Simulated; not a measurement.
# RbNaP3: one candidate structure, part 4 of 4

Where does RbNaP3 go from the start given, rhombohedral perovskite type (R-3c, No. 167)?

DFT PBE, scalar-relativistic, plane waves, PAW. The steps go on from the part before.

### 5 Relaxing again on a mesh for the new cell

input.yaml reads:

```yaml
crystal:
  lattice:
    - [4.2578398996, 2.4582650122, 2.1246867989]
    - [-4.2578398996, 2.4582650122, 2.1246867989]
    - [0.0, -4.9165300243, 2.1246867989]
  atoms:
    - { symbol: Rb, position: [0.5, 0.5, 0.5] }
    - { symbol: Na, position: [0.0, 0.0, 0.0] }
    - { symbol: P, position: [0.0, 0.5, 0.0] }
    - { symbol: P, position: [0.5, 0.0, 0.0] }
    - { symbol: P, position: [0.0, 0.0, 0.5] }
basis:
  ecutwfc: 420
kpoints:
  mp_grid: { grid: [12, 12, 12] }
hamiltonian:
  xc: pbe
scf:
  occupations: { method: gaussian, width: 0.1 }
output:
  forces: true
  stress: true
  eigenvalues: true
relax:
  adjacent_minimum: "off"
  f_tol: 0.01
  max_steps: 80
  cell: { stress_tol: 0.05 }
```

The run is started by

```sh
$ dft run input.yaml --threads 1 --pin off --max-ram 2560MiB --backend cpu --events-out ev --progress --plain --runs-dir out
```

The program printed:

```text
Warning: RAYON_NUM_THREADS=1 ignored (pool sized by the plan → 1); use --threads N
Engine: dft, aarch64-unknown-linux-gnu
Pseudopotentials: kind: paw
Pseudopotential: Rb, paw, valence charge 9, recommended cutoff 420 eV (normal), Rb.paw
Pseudopotential: Na, paw, valence charge 9, recommended cutoff 420 eV (normal), Na.paw
Pseudopotential: P, paw, valence charge 5, recommended cutoff 420 eV (normal), P.paw
Functional definition: PBE
  parameter kappa = 0.804
  parameter beta = 0.06672455060314922
  exchange = pbe_x(kappa = kappa, mu = beta*pi^2/3)
  correlation = pbe_c(beta = beta)
Crystal: 5 atoms, lattice volume = 133.433 Å³
Basis set: ecut = 420 eV, 2569 PW (Γ), exchange–correlation on 72×72×72 points (8 copies of the dense FFT grid, shifted against one another)
Bands: 22, of which v1, the nominal top of the filled ones, is band 17 counted from 1 (16 counted from 0)
Symmetry: 12 space group operations
Space group: R-3m (ITA 166), of the structure as read, at distance tolerance 5.1e-5 Å
k-points: 189 of 1728
Non-local potential: Rb, projectors of the file, l = 0: 3, l = 1: 2, l = 2: 2
Non-local potential: Na, projectors of the file, l = 0: 3, l = 1: 2, l = 2: 1
Non-local potential: P, projectors of the file, l = 0: 2, l = 1: 2, l = 2: 2
PAW form: soft (Blöchl's): semilocal exchange-correlation on the pseudo side does not see the compensation charge
PAW one-centre angular grid: Rb, 110 points (default); XC on 64 Gauss nodes
PAW one-centre angular grid: Na, 110 points (default); XC on 64 Gauss nodes
PAW one-centre angular grid: P, 110 points (default); XC on 64 Gauss nodes
Initial density: superposition of atomic densities (neutral atoms: chi_scale 0, normalization atom), corrected by the library's trained network
Initial wavefunctions: pseudopotential atomic-orbital guess
Functional: x = pbe(κ = 0.804, μ = 0.2195149727645171), c = pbe(β = 0.06672455060314922)
SCF iter   1: F=—  HF=-7016.883039 eV  |F-HF|=—  |Δ(HF+E_count)|=         —  Δρ=4.83e-3  dr2=3.67e-2  ethr=1.77e-3  ⟨swp⟩=9.8  Hψ=23954  notcnv=0
preconditioner: auto → Kerker (q_TF=auto, 2.162 Å⁻¹)  [metal: Δε(μ)=0.004 eV  Ē_g=8.295 eV  σ=0.100 eV  W_gap=0.02  n_scr=24 (ndim 8)  ℏωp=15.4 eV  f_vac=0.001  D(μ)=6.01/eV (n_scr^D=48)]
SCF iter   2: F=—  HF=-7016.875923 eV  |F-HF|=—  |Δ(HF+E_count)|=   7.12e-3  Δρ=2.50e-3  dr2=1.27e-2  ethr=1.11e-4  ⟨swp⟩=2.0  Hψ=6465  notcnv=0  defer=1
SCF iter   3: F=—  HF=-7016.872259 eV  |F-HF|=—  |Δ(HF+E_count)|=   3.66e-3  Δρ=4.91e-4  dr2=6.91e-4  ethr=3.84e-5  ⟨swp⟩=2.5  Hψ=5685  notcnv=0  defer=3
SCF iter   4: F=—  HF=-7016.872105 eV  |F-HF|=—  |Δ(HF+E_count)|=   1.54e-4  Δρ=2.04e-4  dr2=9.11e-5  ethr=2.09e-6  ⟨swp⟩=2.5  Hψ=7172  notcnv=0  defer=5
SCF iter   5: F=—  HF=-7016.872057 eV  |F-HF|=—  |Δ(HF+E_count)|=   4.84e-5  Δρ=6.75e-5  dr2=7.22e-6  ethr=2.76e-7  ⟨swp⟩=2.0  Hψ=7150  notcnv=0  defer=5
SCF iter   6: F=—  HF=-7016.872059 eV  |F-HF|=—  |Δ(HF+E_count)|=   2.49e-6  Δρ=1.87e-5  dr2=6.25e-7  ethr=2.19e-8  ⟨swp⟩=2.0  Hψ=6348  notcnv=0  defer=5
SCF iter   7: F=-7016.872060 eV  HF=-7016.872060 eV  |F-HF|=7.73e-11  |Δ(HF+E_count)|=   2.20e-7  Δρ=3.37e-6  dr2=2.44e-8  ethr=3.03e-10  ⟨swp⟩=11.0  Hψ=24203  notcnv=0
SCF 1 converged in 7 iterations: F = -7016.872060 eV  dr2 = 2.44e-8
relax step   1: F+E_penalty+E_count = -7016.87205956 eV  Δ(F+E_penalty+E_count) = +0.000e0 eV  max|allowed force component| = 1.409e-29 eV/Å  Δτ_max = 0.0000 Å  P = -0.047 GPa  Ω = 133.433 Å³  (7 SCF iters, dr2 threshold 1.00e-7 eV, accepted)
Crystal: 5 atoms, lattice volume = 133.258 Å³
Initial density: handed on by an earlier stage of this run
Initial wavefunctions: those handed on with the density
iter 1 solved again at ethr=2.87e-7 eV; its pass at ethr=3.10e-3 eV (dr2=9.46e-5 eV) is discarded
SCF iter   1: F=—  HF=-7016.872876 eV  |F-HF|=—  |Δ(HF+E_count)|=         —  Δρ=2.04e-4  dr2=5.05e-5  ethr=2.87e-7  ⟨swp⟩=3.0  Hψ=27143  notcnv=0
preconditioner: auto → Kerker (q_TF=auto, 2.162 Å⁻¹)  [metal: Δε(μ)=0.003 eV  Ē_g=8.264 eV  σ=0.100 eV  W_gap=0.01  n_scr=24 (ndim 8)  ℏωp=15.4 eV  f_vac=0.000  D(μ)=6.31/eV (n_scr^D=48)]
SCF iter   2: F=—  HF=-7016.872859 eV  |F-HF|=—  |Δ(HF+E_count)|=   1.70e-5  Δρ=1.08e-4  dr2=1.49e-5  ethr=1.53e-7  ⟨swp⟩=1.0  Hψ=4158  notcnv=0
SCF iter   3: F=—  HF=-7016.872858 eV  |F-HF|=—  |Δ(HF+E_count)|=   5.45e-7  Δρ=1.52e-5  dr2=3.12e-7  ethr=4.52e-8  ⟨swp⟩=2.8  Hψ=6319  notcnv=0
iter 4 did not close the SCF: its close was put off for the readings that it lacked (scf_convergence_deferred on its scf_iter line)
SCF iter   4: F=-7016.872858 eV  HF=-7016.872858 eV  |F-HF|=2.54e-8  |Δ(HF+E_count)|=   2.55e-7  Δρ=3.19e-6  dr2=2.42e-8  ethr=9.46e-10  ⟨swp⟩=2.5  Hψ=7259  notcnv=0
iter 5 did not close the SCF: its close was put off for the readings that it lacked (scf_convergence_deferred on its scf_iter line)
SCF iter   5: F=-7016.872858 eV  HF=-7016.872858 eV  |F-HF|=4.16e-9  |Δ(HF+E_count)|=   2.67e-8  Δρ=1.56e-6  dr2=5.03e-9  ethr=7.34e-11  ⟨swp⟩=2.0  Hψ=7242  notcnv=0
SCF iter   6: F=-7016.872858 eV  HF=-7016.872858 eV  |F-HF|=3.90e-10  |Δ(HF+E_count)|=   5.46e-9  Δρ=7.00e-7  dr2=7.65e-10  ethr=1.52e-11  ⟨swp⟩=3.6  Hψ=17385  notcnv=0
SCF 2 converged in 6 iterations: F = -7016.872858 eV  dr2 = 7.65e-10
relax step   2: F+E_penalty+E_count = -7016.87285826 eV  Δ(F+E_penalty+E_count) = -7.987e-4 eV  max|allowed force component| = 1.368e-29 eV/Å  Δτ_max = 0.0000 Å  P = -0.022 GPa  Ω = 133.258 Å³  energy of the carried Pulay correction = +9.566e-6 eV  (6 SCF iters, dr2 threshold 1.65e-7 eV, accepted)
Crystal: 5 atoms, lattice volume = 133.015 Å³
Basis set: ecut = 420 eV, 2575 PW (Γ), exchange–correlation on 72×72×72 points (8 copies of the dense FFT grid, shifted against one another)
iter 1 solved again at ethr=6.45e-7 eV; its pass at ethr=3.10e-3 eV (dr2=2.13e-4 eV) is discarded
SCF iter   1: F=—  HF=-7016.873576 eV  |F-HF|=—  |Δ(HF+E_count)|=         —  Δρ=4.19e-4  dr2=2.07e-4  ethr=6.45e-7  ⟨swp⟩=3.0  Hψ=28966  notcnv=0
preconditioner: auto → Kerker (q_TF=auto, 2.163 Å⁻¹)  [metal: Δε(μ)=0.002 eV  Ē_g=8.273 eV  σ=0.100 eV  W_gap=0.01  n_scr=18 (ndim 8)  ℏωp=15.4 eV  f_vac=0.000  D(μ)=6.61/eV (n_scr^D=56)]
SCF iter   2: F=—  HF=-7016.873559 eV  |F-HF|=—  |Δ(HF+E_count)|=   1.76e-5  Δρ=2.25e-4  dr2=6.24e-5  ethr=6.29e-7  ⟨swp⟩=1.0  Hψ=4159  notcnv=0
SCF iter   3: F=—  HF=-7016.873553 eV  |F-HF|=—  |Δ(HF+E_count)|=   5.27e-6  Δρ=3.24e-5  dr2=1.19e-6  ethr=1.89e-7  ⟨swp⟩=2.8  Hψ=6429  notcnv=0
SCF iter   4: F=—  HF=-7016.873555 eV  |F-HF|=—  |Δ(HF+E_count)|=   1.09e-6  Δρ=7.96e-6  dr2=1.26e-7  ethr=3.61e-9  ⟨swp⟩=2.7  Hψ=7769  notcnv=0
iter 5 did not close the SCF: its close was put off for the readings that it lacked (scf_convergence_deferred on its scf_iter line)
SCF iter   5: F=-7016.873555 eV  HF=-7016.873555 eV  |F-HF|=2.58e-8  |Δ(HF+E_count)|=   6.15e-8  Δρ=3.63e-6  dr2=2.81e-8  ethr=3.82e-10  ⟨swp⟩=2.0  Hψ=7255  notcnv=0
SCF iter   6: F=-7016.873555 eV  HF=-7016.873555 eV  |F-HF|=3.63e-9  |Δ(HF+E_count)|=   3.00e-8  Δρ=1.45e-6  dr2=4.85e-9  ethr=8.52e-11  ⟨swp⟩=4.9  Hψ=20671  notcnv=0
SCF 3 converged in 6 iterations: F = -7016.873555 eV  dr2 = 4.85e-9
relax step   3: F+E_penalty+E_count = -7016.87355465 eV  Δ(F+E_penalty+E_count) = -6.964e-4 eV  max|allowed force component| = 1.262e-29 eV/Å  Δτ_max = 0.0000 Å  P = +0.002 GPa  Ω = 133.015 Å³  energy of the carried Pulay correction = +2.322e-5 eV  (6 SCF iters, dr2 threshold 6.84e-8 eV, accepted)
Initial wavefunctions: pseudopotential atomic-orbital guess (no wavefunctions were taken with the density)
iter 1 solved again at ethr=1.04e-7 eV; its pass at ethr=3.10e-3 eV (dr2=3.45e-5 eV) is discarded
SCF iter   1: F=—  HF=-7016.873319 eV  |F-HF|=—  |Δ(HF+E_count)|=         —  Δρ=7.90e-5  dr2=1.87e-7  ethr=1.04e-7  ⟨swp⟩=5.6  Hψ=40041  notcnv=0
preconditioner: auto → Kerker (q_TF=auto, 2.163 Å⁻¹)  [metal: Δε(μ)=0.003 eV  Ē_g=8.273 eV  σ=0.100 eV  W_gap=0.02  n_scr=18 (ndim 8)  ℏωp=15.4 eV  f_vac=0.000  D(μ)=6.61/eV (n_scr^D=56)]
SCF iter   2: F=—  HF=-7016.873483 eV  |F-HF|=—  |Δ(HF+E_count)|=   1.64e-4  Δρ=3.99e-5  dr2=4.69e-8  ethr=5.66e-10  ⟨swp⟩=2.8  Hψ=8113  notcnv=0
SCF iter   3: F=—  HF=-7016.873541 eV  |F-HF|=—  |Δ(HF+E_count)|=   5.78e-5  Δρ=1.15e-6  dr2=1.71e-9  ethr=1.42e-10  ⟨swp⟩=2.0  Hψ=6786  notcnv=0
SCF iter   4: F=—  HF=-7016.873541 eV  |F-HF|=—  |Δ(HF+E_count)|=   8.90e-9  Δρ=5.00e-7  dr2=8.30e-10  ethr=5.17e-12  ⟨swp⟩=2.0  Hψ=7024  notcnv=0
SCF iter   5: F=—  HF=-7016.873541 eV  |F-HF|=—  |Δ(HF+E_count)|=  1.01e-10  Δρ=2.71e-7  dr2=2.96e-10  ethr=2.51e-12  ⟨swp⟩=1.3  Hψ=4387  notcnv=0
SCF iter   6: F=-7016.873541 eV  HF=-7016.873541 eV  |F-HF|=6.37e-12  |Δ(HF+E_count)|=  1.51e-10  Δρ=6.60e-8  dr2=1.54e-11  ethr=1.00e-12  ⟨swp⟩=5.8  Hψ=22695  notcnv=0
SCF 4 converged in 6 iterations: F = -7016.873541 eV  dr2 = 1.54e-11
relax step   4: F+E_penalty+E_count = -7016.87354109 eV  Δ(F+E_penalty+E_count) = +1.356e-5 eV  max|allowed force component| = 4.286e-30 eV/Å  Δτ_max = 0.0000 Å  P = +0.002 GPa  Ω = 133.015 Å³  stress off target by 6.53e-3 GPa  SCF on the basis re-selected at this cell (its energy is not comparable with the rows above)  (6 SCF iters)
basis re-selected at this cell: Δ(F+E_penalty+E_count) = +1.356e-5 eV, ΔP = -0.000 GPa vs the last step (what re-selecting the basis moved, of the pressure what is left beyond the Pulay correction that the steps carried, after the strain that the cell walked since its last selection, with what the two solves' SCF thresholds leave and, on support functions, any second-order correction that the steps lacked; it is no measure of the basis error at this ecutwfc). This SCF's stress stands 6.53e-3 GPa from its target on what of the cell is left free (relax.cell.stress_tol is 5.00e-2 GPa) and its largest allowed force component is 4.29e-30 eV/Å (relax.f_tol is 1.00e-2 eV/Å): within both
SCF converged after 6 iterations
Free energy (F): -7016.873541 eV
Harris-Foulkes:  -7016.873541 eV  (|F-HF|=6.37e-12)
Internal energy: -7016.840512 eV  (E = F + TS)
E sigma→0 (E₀):  -7016.857026 eV
Entropy (-TS):   -0.033029 eV (-6.606 meV/atom)
Fermi energy:    3.764264 eV
--- Per-component energies (eV) ---
  E_band       = -288.206137
  E_kinetic    = 513.116541
  E_local      = -2237.916112  (includes V_loc(G=0)·N_el)
  E_nonlocal   = 390.965784
  E_hartree    = 752.330049
  E_xc         = -347.246997
  E_vxc        = -360.365174  (∫ρ·V_xc dr)
  E_paw        = -4588.757794  (= ΣΔE_a)
  E_vpaw       = -98.667150  (= ΣTr[D̂ρ^β])
  E_aug_tail   = -0.000030  (compensation charges beyond the density's cutoff)
  E_ewald      = -1499.331952
  E_smearing   = -0.033029  (= −TS)
  E_closure    = 0.000000  (closes the sum)
  Σ components = -7016.873541   (vs F -7016.873541, Δ=0.00e0)
--- Forces (eV/Å), atoms counted from 1 ---
  atom   1  Rb     0.00000000     0.00000000    -0.00000000
  atom   2  Na    -0.00000000     0.00000000     0.00000000
  atom   3  P      0.00000000     0.00000000     0.00000000
  atom   4  P      0.00000000    -0.00000000    -0.00000000
  atom   5  P      0.00000000     0.00000000     0.00000000
  max |Σ_I F_I| component: 5.36e-30 eV/Å
--- Stress (GPa, compression-positive) ---
        0.006527      -0.000000      -0.000000
       -0.000000       0.006527      -0.000000
       -0.000000      -0.000000      -0.006487
  P = ⅓ Tr σ = 0.0022 GPa (0.022 kbar)
--- Band table (eV; the first three rows and the last of 189) ---
  k-point 0: bands = ["-46.9137", "-21.8841", "-18.8945", "-18.8558", "-18.8558", "-6.2610", "-6.2430", "-6.0757", "-6.0757", "-4.2095", "-4.2095", "1.4110", "1.4110", "2.3014", "3.4662", "3.8908", "3.8908", "6.3781", "6.4241", "6.4241", "7.5619", "7.5619"]
  k-point 1: bands = ["-46.9137", "-21.8842", "-18.8942", "-18.8560", "-18.8558", "-6.3939", "-6.1534", "-6.0845", "-6.0094", "-4.2416", "-4.1962", "1.4260", "1.4751", "2.3206", "3.4100", "3.8446", "3.8503", "6.2307", "6.2857", "6.3994", "7.6567", "7.6572"]
  k-point 2: bands = ["-46.9137", "-21.8843", "-18.8934", "-18.8563", "-18.8558", "-6.5170", "-6.1387", "-6.1080", "-5.8334", "-4.3321", "-4.1603", "1.4584", "1.6616", "2.3944", "3.2436", "3.7437", "3.7497", "5.8183", "5.9180", "6.3660", "7.9233", "7.9314"]
  k-point 188: bands = ["-46.9136", "-21.8839", "-18.8904", "-18.8588", "-18.8588", "-6.3004", "-6.1311", "-6.1311", "-5.3742", "-5.3742", "-3.7395", "0.6054", "1.4201", "1.4201", "3.6901", "4.1575", "4.1575", "6.3715", "6.4317", "6.4317", "8.5012", "9.5953"]
--- Relaxed structure (3 steps of the walk, 3 accepted, 1 SCFs on fresh bases) ---
  F+E_penalty+E_count = -7016.87354109 eV   max|allowed force component| = 4.286e-30 eV/Å   (the final SCF, on the basis selected at the relaxed cell)
  cell:  # Å, volume = 133.0148 Å³
    - [4.27607734125699, 2.4687944040668555, 2.099995541750947]
    - [-4.27607734125699, 2.4687944040668555, 2.099995541750947]
    - [-8.507309834213459e-34, -4.937588808084291, 2.0999955418090446]
  atoms:
    - { symbol: Rb, position: [0.5, 0.5, 0.5000000000000002] }
    - { symbol: Na, position: [-2.1445346767078627e-35, -2.1822284758684295e-35, -6.209626103999954e-36] }
    - { symbol: P, position: [2.7755575615628914e-17, 0.5, 2.7755575615628914e-17] }
    - { symbol: P, position: [0.5, 2.7755575615628914e-17, 2.7755575615628914e-17] }
    - { symbol: P, position: [0.0, 0.0, 0.5000000000000001] }
```

Wall time 2.1 min (1 thread of Arm Neoverse V2, shared host); peak memory 0.69 GiB.

Step by step:

```
step  E - E(step 1) (eV/cell)  largest force component (eV/Å)  pressure (GPa)  volume (Å³)
   1                   0.0000                          0.0000           -0.05       133.43
   2                  -0.0008                          0.0000           -0.02       133.26
   3                  -0.0015                          0.0000            0.00       133.01
   4                  -0.0015                          0.0000            0.00       133.01
```

Step 1 is the start. Step 4 repeats the geometry before it on a plane-wave basis chosen anew for that cell, so its energy need not be comparable with the rows above.

Lengths and angles in the start's conventional setting:

|  | before | after | change |
| --- | --- | --- | --- |
| a (Å) | 8.516 | 8.552 | +0.4 % |
| b (Å) | 8.516 | 8.552 | +0.4 % |
| c (Å) | 6.374 | 6.300 | -1.2 % |
| volume (Å³/atom) | 26.69 | 26.60 | -0.3 % |
| shortest distance (Å) | 2.678 | 2.683 | +0.2 % |
| space group (0.01 Å) | R-3m | R-3m | same |

The run keeps the 12 symmetry operations of the start, so it could not have lowered the symmetry.

### 6 Results

The summary covers parts 1 to 4. Changes of volume or cell count from the first structure of part 1.

Formation energies count from the elements, computed with the same settings in runs not shown here.

```
                          quantity                                                                       value
               cell (conventional)  a = 8.552 Å, b = 8.552 Å, c = 6.300 Å, α = 90.00°, β = 90.00°, γ = 120.00°
                       space group                                                              R-3m (No. 166)
                            volume                                                               26.60 Å³/atom
                   gap on the mesh                                                                none (metal)
formation energy from the elements                                                              +0.786 eV/atom
```

**Reading.** The structure ended in another space group than at the start: R-3c to R-3m. The formation energy of +0.79 eV/atom is positive, so the elements lie lower than this structure; another structure of the compound can lie lower.
